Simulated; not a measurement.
**MgO (Fm-3m): how far a G0W0 gap depends on its settings**

Aim: test how the G0W0 gap of MgO in the rocksalt structure moves with the number of bands, the screening cutoff and the other choices.

The runs shown are made with the unnamed code. G0W0, plane waves. Calculated at 0 K for a non-magnetic cell.

1 further run of the same task is left out (it didn't finish).

**1. The structure to begin with**

The cell was relaxed beforehand with r2SCAN.

Space group Fm-3m (No. 225), cubic; a = 4.204 Å in the conventional setting, 9.29 Å³ an atom. Mg has 6 O at 2.10 Å; O has 6 Mg at 2.10 Å.

As a file:

Space group Fm-3m (No. 225). a = 4.204 Å, b = 4.204 Å, c = 4.204 Å, α = 90.00°, β = 90.00°, γ = 90.00°
| atom | site | symmetry | x | y | z |
| --- | --- | --- | --- | --- | --- |
| Mg | 4a | m-3m | 0.0000 | 0.0000 | 0.0000 |
| O | 4b | m-3m | 0.5000 | 0.0000 | 0.0000 |

**2. From PBE, 15 empty bands, 60 eV**

Contents of input.yaml:

```yaml
crystal:
  lattice:
    - [0.0, 2.1021674168, 2.1021674168]
    - [2.1021674168, 0.0, 2.1021674168]
    - [2.1021674168, 2.1021674168, 0.0]
  atoms:
    - { symbol: Mg, position: [0.0, 0.0, 0.0] }
    - { symbol: O, position: [0.5, 0.5, 0.5] }
kpoints:
  mp_grid: { grid: [4, 4, 4] }
hamiltonian:
  xc: pbe
scf:
  occupations: { method: fixed }
gw:
  n_empty_bands: 15
  ecut_chi: 60
  qp_bands: [v1, c1]
  qp_kpoints: band_edges
  screening: { model: contour_deformation }
```

Launch:

```console
dft run input.yaml --threads 4 --pin off --max-ram 3686MiB --backend cpu --events-out ev --progress --plain --runs-dir out
```

What it wrote:

```text
Warning: RAYON_NUM_THREADS=4 ignored (pool sized by the plan → 4); use --threads N
Engine: dft, aarch64-unknown-linux-gnu
Pseudopotentials: kind: paw
Pseudopotential: Mg, paw, valence charge 10, recommended cutoff 420 eV (normal), Mg.paw
Pseudopotential: O, paw, valence charge 6, recommended cutoff 420 eV (normal), O.paw
Functional definition: PBE
  parameter kappa = 0.804
  parameter beta = 0.06672455060314922
  exchange = pbe_x(kappa = kappa, mu = beta*pi^2/3)
  correlation = pbe_c(beta = beta)
Crystal: 2 atoms, lattice volume = 18.579 Å³
Basis set: ecut = 420 eV, 339 PW (Γ)
Bands: 12, of which v1, the nominal top of the filled ones, is band 8 counted from 1 (7 counted from 0)
Symmetry: 48 space group operations
Space group: Fm-3m (ITA 225), of the structure as read, at distance tolerance 2.6e-5 Å
k-points: 8 of 64
Non-local potential: Mg, projectors of the file, l = 0: 3, l = 1: 2, l = 2: 1
Non-local potential: O, projectors of the file, l = 0: 2, l = 1: 2, l = 2: 1
PAW form: soft (Blöchl's): semilocal exchange-correlation on the pseudo side does not see the compensation charge
PAW one-centre angular grid: Mg, 110 points (default); XC on 64 Gauss nodes
PAW one-centre angular grid: O, 110 points (default); XC on 64 Gauss nodes
Initial density: superposition of atomic densities (neutral atoms: chi_scale 0, normalization atom), corrected by the library's trained network
Initial wavefunctions: pseudopotential atomic-orbital guess
Functional: x = pbe(κ = 0.804, μ = 0.2195149727645171), c = pbe(β = 0.06672455060314922)
SCF iter   1: F=—  HF=-2494.115125 eV  |F-HF|=—  |Δ(HF+E_count)|=         —  Δρ=1.03e-3  dr2=1.37e-4  ethr=1.77e-3  ⟨swp⟩=4.5  Hψ=506  notcnv=0  defer=11
preconditioner: auto → none  [insulator: Δε(μ)=4.795 eV  Ē_g=18.635 eV  n_scr=8 (ndim 8)  ℏωp=24.4 eV  f_vac=0.000  ε∞_Penn≈2.7]
SCF iter   2: F=—  HF=-2494.115174 eV  |F-HF|=—  |Δ(HF+E_count)|=   4.86e-5  Δρ=7.59e-4  dr2=5.90e-5  ethr=8.54e-7  ⟨swp⟩=2.5  Hψ=238  notcnv=0  defer=14
SCF iter   3: F=—  HF=-2494.115171 eV  |F-HF|=—  |Δ(HF+E_count)|=   2.72e-6  Δρ=2.75e-4  dr2=3.26e-6  ethr=3.69e-7  ⟨swp⟩=2.0  Hψ=116  notcnv=0  defer=11
SCF iter   4: F=—  HF=-2494.115197 eV  |F-HF|=—  |Δ(HF+E_count)|=   2.61e-5  Δρ=7.34e-5  dr2=2.93e-7  ethr=2.04e-8  ⟨swp⟩=2.0  Hψ=160  notcnv=0  defer=14
SCF iter   5: F=—  HF=-2494.115197 eV  |F-HF|=—  |Δ(HF+E_count)|=   2.14e-7  Δρ=4.61e-5  dr2=2.03e-7  ethr=1.83e-9  ⟨swp⟩=2.0  Hψ=128  notcnv=0  defer=14
SCF iter   6: F=-2494.115197 eV  HF=-2494.115197 eV  |F-HF|=2.22e-9  |Δ(HF+E_count)|=   1.07e-7  Δρ=4.87e-6  dr2=2.32e-9  ethr=6.25e-10  ⟨swp⟩=3.2  Hψ=413  notcnv=0
SCF 1 converged in 6 iterations: F = -2494.115197 eV  dr2 = 2.32e-9
NSCF: frozen V_eff on 8 k-points
G₀W₀ screening: q 1/8
G₀W₀ screening: q 2/8 (q-point 5)
G₀W₀ screening: q 3/8 (q-point 6)
G₀W₀ screening: q 4/8 (q-point 2)
G₀W₀ screening: q 5/8 (q-point 4)
G₀W₀ screening: q 6/8 (q-point 8)
G₀W₀ screening: q 7/8 (q-point 3)
G₀W₀ screening: q 8/8 (q-point 7)
G₀W₀ self-energy: k 1/4
G₀W₀ self-energy: k 2/4
G₀W₀ self-energy: k 3/4
G₀W₀ self-energy: k 4/4
NSCF: frozen V_eff on 1 k-points
SCF converged after 6 iterations
Free energy (F): -2494.115197 eV
Harris-Foulkes:  -2494.115197 eV  (|F-HF|=2.22e-9)
Internal energy: -2494.115197 eV  (E = F + TS)
E sigma→0 (E₀):  -2494.115197 eV
Fermi energy:    8.218478 eV
--- Per-component energies (eV) ---
  E_band       = -291.309412
  E_kinetic    = 256.064815
  E_local      = -1599.042709  (includes V_loc(G=0)·N_el)
  E_nonlocal   = 142.834698
  E_hartree    = 553.201284
  E_xc         = -105.340573
  E_vxc        = -135.000098  (∫ρ·V_xc dr)
  E_paw        = -450.098811  (= ΣΔE_a)
  E_vpaw       = -62.569740  (= ΣTr[D̂ρ^β])
  E_aug_tail   = 0.002523  (compensation charges beyond the density's cutoff)
  E_ewald      = -1291.736425
  E_smearing   = -0.000000  (= −TS)
  E_closure    = -0.000000  (closes the sum)
  Σ components = -2494.115197   (vs F -2494.115197, Δ=0.00e0)
--- Band table (eV; the first three rows and the last of 8) ---
  k-point 0: bands = ["-64.0791", "-30.7993", "-30.7993", "-30.7993", "-9.0637", "8.2185", "8.2185", "8.2185", "13.0078", "24.0594", "24.0594", "24.0594"]
  k-point 1: bands = ["-64.0746", "-30.8438", "-30.8037", "-30.8037", "-8.4517", "5.5528", "7.8757", "7.8757", "15.3665", "20.8333", "24.9284", "24.9284"]
  k-point 2: bands = ["-64.0702", "-30.8876", "-30.8082", "-30.8082", "-7.7285", "3.5832", "7.5614", "7.5614", "16.1619", "20.8906", "24.6086", "24.6086"]
  k-point 7: bands = ["-64.0672", "-30.8513", "-30.8513", "-30.8308", "-7.4431", "5.2652", "5.2652", "6.4410", "19.9116", "19.9116", "20.4573", "23.8211"]
--- G₀W₀: contour deformation, 6 samples at zero and on the imaginary axis and 2 off it, 64 q-points, 15 empty bands' worth ---
  eigenvalues of the whole cell's RPA ε∞ on this k-mesh (on a slab, of 1 + 4πα/V) = 3.2713, 3.2713, 3.2713; static W/v taken at q = 0 is 0.305690
  bands read: the sum over 23 bands ends inside a degenerate multiplet in 4 slots, whose members it reads at an even weight; the widest, k=0: bands 23 to 25 (counted from 1) at 1/3 each
  gw.qp_kpoints: band_edges: 4 of 8 stored k-points solved, in 1 pass; an edge of the gap read off the rows below is read off those points alone
    valence top: of the k-points left out ik 5 came nearest to being solved in a further pass, in band 8 (counted from 1, as in the quasiparticle table): it holds the edge there only if its correction is more favourable than any solved in that band by at least 0.657 eV; those differ by 0.310 eV
    conduction bottom: of the k-points left out ik 3 came nearest to being solved in a further pass, in band 9 (counted from 1, as in the quasiparticle table): it holds the edge there only if its correction is more favourable than any solved in that band by at least 3.189 eV; those differ by 0.406 eV
    ik  band        ε_KS         Σx   Σc(E_QP)       V_xc       Z   E_QP_lin       E_QP  E_QP is
     0     8      8.2185   -26.5564     4.7896   -20.9353  0.7947     7.3800     7.3870  root
     0     9     13.0078    -9.9120    -3.5971   -14.8426  0.8464    14.3548    14.3413  root
     1     8      7.8757   -26.1882     4.8246   -20.4559  0.7933     6.9593     6.9679  root
     1     9     15.3665   -10.1105    -3.6706   -15.3650  0.8373    16.9720    16.9503  root
     2     8      7.5614   -25.9007     4.8717   -20.0539  0.7917     6.5761     6.5864  root
     2     9     16.1619    -6.9731    -3.9039   -12.1986  0.8467    17.4984    17.4835  root
     6     8      6.8707   -25.5634     4.9140   -19.5080  0.7893     5.7142     5.7293  root
     6     9     17.3612    -3.8462    -3.8734    -8.8979  0.8527    18.5510    18.5395  root
```

Run time: 0.9 s. Hardware: 4 threads of Arm Neoverse N1, shared host; peak memory 0.24 GiB.

On its 4×4×4 mesh the gap goes from 4.79 eV (PBE) to 6.95 eV, a shift of +2.16 eV, with 15 empty bands and a screening cutoff of 60 eV. The renormalisation factors Z of the two edge bands lie between 0.79 and 0.85.

**3. From HSE06, 8 empty bands, 80 eV**

Changes to input.yaml since step 2:

```diff
@@ -11,3 +11,3 @@
 hamiltonian:
-  xc: pbe
+  xc: hse06
 scf:
@@ -15,4 +15,4 @@
 gw:
-  n_empty_bands: 15
-  ecut_chi: 60
+  n_empty_bands: 8
+  ecut_chi: 80
   qp_bands: [v1, c1]
```

Launch:

```console
dft run input.yaml --threads 4 --pin off --max-ram 3686MiB --backend cpu --events-out ev --progress --plain --runs-dir out
```

What it wrote:

```text
Warning: RAYON_NUM_THREADS=4 ignored (pool sized by the plan → 4); use --threads N
exact exchange: scf.exx.singularity resolves to wigner_seitz, which cuts the screened interaction at the faces of the exchange supercell's Wigner-Seitz cell, so that each pair interacts once, at the shortest of its separations (the periodic images that this leaves out come, for a point-like exchange hole, to about 0.002 eV on a filled level). The cut falls within the interaction's reach, and what an exchange supercell this small leaves in the energy, the band gaps and, where it is computed, the pressure is not bounded here. The exchange supercell (the smallest cell that an SCF of this deck is solved on times the 4×4×4 mesh of the exchange sum) has its nearest image at L = 11.89 Å, 2.47 times the interaction's range 1/ω = 4.81 Å. A denser mesh of the exchange sum (kpoints.mp_grid; where a k-mesh is refused, the cell repeated along its short axes), shrinks what is left. The k-mesh (kpoints.mp_grid) can leave an error of its own, as it does under a semilocal functional: two runs of this structure under PBE, one on that k-mesh and one on a denser one or on the cell repeated (per cell), show about how large it is in the energy; in a metal the hybrid's can be larger than they show. Converge the k-mesh under the hybrid itself. See scf.exx.q_mesh
[... 4 set-up lines as earlier in the session ...]
Functional definition: HSE06
  parameter a = 0.25
  parameter omega = 0.11/bohr
  exchange = pbe_x - a*pbe_x_sr(omega) + a*exact_x_sr(omega)
  correlation = pbe_c
davidson cushion auto → on  (no smearing: the cushion is to keep the highest requested band from converging to the state above it; pin scf.eigensolver.cushion to override)
Crystal: 2 atoms, lattice volume = 18.579 Å³
Basis set: ecut = 420 eV, 339 PW (Γ)
Bands: 12, of which v1, the nominal top of the filled ones, is band 8 counted from 1 (7 counted from 0)
[... 2 set-up lines as earlier in the session ...]
k-points: 8 of 64
[... 3 set-up lines as earlier in the session ...]
PAW frozen core: Mg, regenerated for the run's functional, and the local potential with it (the file was generated under x = pbe(κ = 0.804, μ = 0.2195149727645171), c = pbe(β = 0.06672455060314922))
PAW frozen core: O, regenerated for the run's functional, and the local potential with it (the file was generated under x = pbe(κ = 0.804, μ = 0.2195149727645171), c = pbe(β = 0.06672455060314922))
PAW one-centre angular grid: Mg, 110 points (default); XC on 96 Gauss nodes
PAW one-centre angular grid: O, 110 points (default); XC on 96 Gauss nodes
[... 2 set-up lines as earlier in the session ...]
Functional: x = pbe(κ = 0.804, μ = 0.2195149727645171), c = pbe(β = 0.06672455060314922), warm-up for x = pbe(κ = 0.804, μ = 0.2195149727645171) + 0.25 (exact − pbe) at short range (hse, ω = 0.20786987370883472 Å⁻¹), c = pbe(β = 0.06672455060314922); HSE06 as pw.x's `hse` composes it (authors' and Libxc's form: `xc: wpbeh`)
SCF iter   1: F=—  HF=-2494.115884 eV  |F-HF|=—  |Δ(HF+E_count)|=         —  Δρ=7.44e-4  dr2=5.69e-5  ethr=1.77e-3  ⟨swp⟩=2.9  Hψ=692  notcnv=0
preconditioner: auto → none  [insulator: Δε(μ)=4.794 eV  Ē_g=18.637 eV  n_scr=8 (ndim 8)  ℏωp=24.4 eV  f_vac=0.000]
SCF iter   2: F=-2494.116027 eV  HF=-2494.115996 eV  |F-HF|=3.11e-5  |Δ(HF+E_count)|=   1.11e-4  Δρ=4.35e-4  dr2=1.34e-5  ethr=3.55e-7  ⟨swp⟩=4.1  Hψ=304  notcnv=0
SCF 1 stopped early in 2 iterations: F = -2494.116027 eV  dr2 = 1.34e-5
Initial density: handed on by an earlier stage of this run
Initial wavefunctions: those handed on with the density
Functional: x = pbe(κ = 0.804, μ = 0.2195149727645171) + 0.25 (exact − pbe) at short range (hse, ω = 0.20786987370883472 Å⁻¹), c = pbe(β = 0.06672455060314922); HSE06 as pw.x's `hse` composes it (authors' and Libxc's form: `xc: wpbeh`)
Exchange kernel: α = 0.2500, screened, ω = 0.2079 Å⁻¹, Wigner–Seitz truncation, v(0) = 945.2142 eV·Å³, q-mesh 4×4×4, nearest image of the exchange supercell L = 11.89 Å, pair-density grid 12×12×12, without the augmentation charges, whose exchange is taken in its separable form by FFT convolution over the k-point mesh (sized by the pseudopotential files, 18×18×18 at the most), smooth part of the exact exchange by density-matrix convolution
Frozen-core exchange: fock
SCF iter   1: F=—  HF=-2494.338263 eV  |F-HF|=—  |Δ(HF+E_count)|=         —  Δρ=7.91e-3  dr2=5.65e-3  ethr=8.35e-7  ⟨swp⟩=5.4  Hψ=450  notcnv=0
preconditioner: auto → none  [insulator: Δε(μ)=6.517 eV  Ē_g=21.161 eV  n_scr=8 (ndim 8)  ℏωp=24.4 eV  f_vac=0.000]
SCF iter   2: F=—  HF=-2494.336022 eV  |F-HF|=—  |Δ(HF+E_count)|=   2.24e-3  Δρ=3.80e-3  dr2=1.41e-3  ethr=8.35e-7  ⟨swp⟩=3.0  Hψ=320  notcnv=0
SCF iter   3: F=—  HF=-2494.335706 eV  |F-HF|=—  |Δ(HF+E_count)|=   3.16e-4  Δρ=9.54e-4  dr2=5.07e-4  ethr=8.35e-7  ⟨swp⟩=3.0  Hψ=318  notcnv=0
SCF iter   4: F=—  HF=-2494.338783 eV  |F-HF|=—  |Δ(HF+E_count)|=   3.08e-3  Δρ=7.29e-4  dr2=7.81e-5  ethr=8.35e-7  ⟨swp⟩=3.9  Hψ=328  notcnv=0
iter 5 solved again at ethr=4.77e-9 eV; its pass at ethr=4.46e-7 eV (dr2=7.63e-7 eV) is discarded
SCF iter   5: F=-2494.338764 eV  HF=-2494.338764 eV  |F-HF|=2.45e-7  |Δ(HF+E_count)|=   1.90e-5  Δρ=1.04e-4  dr2=2.48e-6  ethr=4.77e-9  ⟨swp⟩=2.9  Hψ=467  notcnv=0
SCF 2 stopped early in 5 iterations: F = -2494.338764 eV  dr2 = 2.48e-6
hybrid outer 1: dexx = +3.288e-3 eV, tail = 3.72e-5 eV
Exchange kernel: α = 0.2500, screened, ω = 0.2079 Å⁻¹, Wigner–Seitz truncation, v(0) = 945.2142 eV·Å³, q-mesh 4×4×4, nearest image of the exchange supercell L = 11.89 Å, pair-density grid 12×12×12, without the augmentation charges, whose exchange is taken in its separable form by FFT convolution over the k-point mesh (sized by the pseudopotential files, 18×18×18 at the most), smooth part of the exact exchange by density-matrix convolution
Frozen-core exchange: fock
SCF iter   1: F=—  HF=-2494.338751 eV  |F-HF|=—  |Δ(HF+E_count)|=         —  Δρ=9.89e-5  dr2=7.89e-7  ethr=1.16e-6  ⟨swp⟩=2.0  Hψ=224  notcnv=0
preconditioner: auto → none  [insulator: Δε(μ)=6.551 eV  Ē_g=21.156 eV  n_scr=8 (ndim 8)  ℏωp=24.4 eV  f_vac=0.000]
iter 2 solved again at ethr=3.73e-11 eV; its pass at ethr=4.32e-9 eV (dr2=5.97e-9 eV) is discarded
SCF iter   2: F=-2494.338751 eV  HF=-2494.338751 eV  |F-HF|=6.57e-9  |Δ(HF+E_count)|=   1.25e-8  Δρ=9.75e-6  dr2=2.02e-8  ethr=3.73e-11  ⟨swp⟩=2.6  Hψ=548  notcnv=0
SCF 3 converged in 2 iterations: F = -2494.338751 eV  dr2 = 2.02e-8
hybrid outer 2: dexx = +1.781e-7 eV, tail = 4.93e-8 eV, Δε = 2.08e-3 eV (about 1.69e-4 eV left of the loop's levels)
NSCF: frozen V_eff on 8 k-points
Exchange-term sweep: 0 of 8 (spin, k) points
Exchange-term sweep: 1 of 8 (spin, k) points
Exchange-term sweep: 2 of 8 (spin, k) points
Exchange-term sweep: 3 of 8 (spin, k) points
Exchange-term sweep: 4 of 8 (spin, k) points
Exchange-term sweep: 5 of 8 (spin, k) points
Exchange-term sweep: 6 of 8 (spin, k) points
Exchange-term sweep: 7 of 8 (spin, k) points
Exchange-term sweep: 8 of 8 (spin, k) points
G₀W₀ screening: q 1/8
G₀W₀ screening: q 2/8 (q-point 5)
G₀W₀ screening: q 3/8 (q-point 6)
G₀W₀ screening: q 4/8 (q-point 2)
G₀W₀ screening: q 5/8 (q-point 4)
G₀W₀ screening: q 6/8 (q-point 8)
G₀W₀ screening: q 7/8 (q-point 3)
G₀W₀ screening: q 8/8 (q-point 7)
G₀W₀ self-energy: k 1/4
G₀W₀ self-energy: k 2/4
G₀W₀ self-energy: k 3/4
G₀W₀ self-energy: k 4/4
NSCF: frozen V_eff on 1 k-points
hybrid SCF converged: 2 outer / 7 inner (+2 warm-up), last move |dexx| = 1.78e-7 eV, tail = 4.93e-8 eV
Stability not checked: this state was not tested for a lower state beside it, because the functional holds exact exchange (a hybrid, or Hartree-Fock), whose exchange loop this test does not read (fock_operator; see scf.lower_state_search)
Free energy (F): -2494.338752 eV
Frozen-core exchange: fock
Harris-Foulkes:  -2494.338752 eV  (|F-HF|=6.57e-9)
Internal energy: -2494.338752 eV  (E = F + TS)
E sigma→0 (E₀):  -2494.338752 eV
Fermi energy:    6.954605 eV
--- Per-component energies (eV) ---
  E_band       = -338.793303
  E_kinetic    = 257.041189
  E_local      = -1599.362977  (includes V_loc(G=0)·N_el)
  E_nonlocal   = 141.102850
  E_hartree    = 554.147516
  E_xc         = -84.908316
  E_vxc        = -107.810703  (∫ρ·V_xc dr)
  E_exx        = -71.522393  (= α·E_x^exact, valence–valence)
  E_paw        = -399.041154  (= ΣΔE_a)
  E_vpaw       = 4.980950  (= ΣTr[D̂ρ^β])
  E_aug_tail   = 0.002499  (compensation charges beyond the density's cutoff)
  E_ewald      = -1291.736425
  E_core_change = -0.061541  (= ΣΔE_core)
  E_smearing   = -0.000000  (= −TS)
  E_closure    = -0.000000  (closes the sum)
  Σ components = -2494.338752   (vs F -2494.338752, Δ=-4.55e-13)
--- Band table (eV; the first three rows and the last of 8) ---
  k-point 0: bands = ["-69.6648", "-34.5355", "-34.5355", "-34.5355", "-11.8820", "6.9546", "6.9546", "6.9546", "13.5062", "24.7696"]
  k-point 1: bands = ["-69.6604", "-34.5802", "-34.5394", "-34.5394", "-11.2394", "4.1545", "6.5828", "6.5828", "15.9442", "21.5622"]
  k-point 2: bands = ["-69.6559", "-34.6244", "-34.5433", "-34.5433", "-10.4830", "2.0173", "6.2395", "6.2395", "16.6940", "21.9165"]
  k-point 7: bands = ["-69.6528", "-34.5875", "-34.5875", "-34.5665", "-10.1814", "3.7960", "3.7960", "5.0593", "20.6693", "20.6693"]
  guard bands above this table: 2 of the run's 12 bands. The solve was not asked for them (output.publish_guard_bands: true or output.eigenvalues: true publishes all)
--- G₀W₀: contour deformation, 5 samples at zero and on the imaginary axis and 2 off it, 64 q-points, 8 empty bands' worth ---
  eigenvalues of the whole cell's RPA ε∞ on this k-mesh (on a slab, of 1 + 4πα/V) = 2.6988, 2.6988, 2.6988; static W/v taken at q = 0 is 0.370534
  bands read: the sum over 16 bands ends inside a degenerate multiplet in 2 slots, whose members it reads at an even weight; the widest, k=0: bands 16 to 18 (counted from 1) at 1/3 each
  gw.qp_kpoints: band_edges: 4 of 8 stored k-points solved, in 1 pass; an edge of the gap read off the rows below is read off those points alone
    valence top: of the k-points left out ik 5 came nearest to being solved in a further pass, in band 8 (counted from 1, as in the quasiparticle table): it holds the edge there only if its correction is more favourable than any solved in that band by at least 0.713 eV; those differ by 0.231 eV
    conduction bottom: of the k-points left out ik 3 came nearest to being solved in a further pass, in band 9 (counted from 1, as in the quasiparticle table): it holds the edge there only if its correction is more favourable than any solved in that band by at least 3.375 eV; those differ by 0.295 eV
    ik  band        ε_KS         Σx   Σc(E_QP)       V_xc       Z   E_QP_lin       E_QP  E_QP is
     0     8      6.9546   -26.5343     4.4560   -22.1470  0.8227     7.0232     7.0232  root
     0     9     13.5062    -9.5079    -3.0052   -14.0986  0.8700    15.1047    15.0916  root
     1     8      6.5828   -26.1736     4.4753   -21.7103  0.8216     6.5948     6.5948  root
     1     9     15.9442    -9.5725    -3.0629   -14.3812  0.8632    17.7076    17.6899  root
     2     8      6.2395   -25.8873     4.5030   -21.3452  0.8203     6.2004     6.2004  root
     2     9     16.6940    -6.7044    -3.2269   -11.4737  0.8726    18.2502    18.2364  root
     6     8      5.4901   -25.5616     4.5204   -20.8783  0.8186     5.3270     5.3272  root
     6     9     17.8340    -3.7504    -3.1796    -8.3811  0.8796    19.2970    19.2850  root
```

Run time: 4.6 s. Hardware: 4 threads of Arm Neoverse N1, shared host; peak memory 0.35 GiB.

The run ends with 8.07 eV on its mesh, which is not to be quoted. So few empty bands can't build the screening or the self-energy.

[end of part 1 of 2]
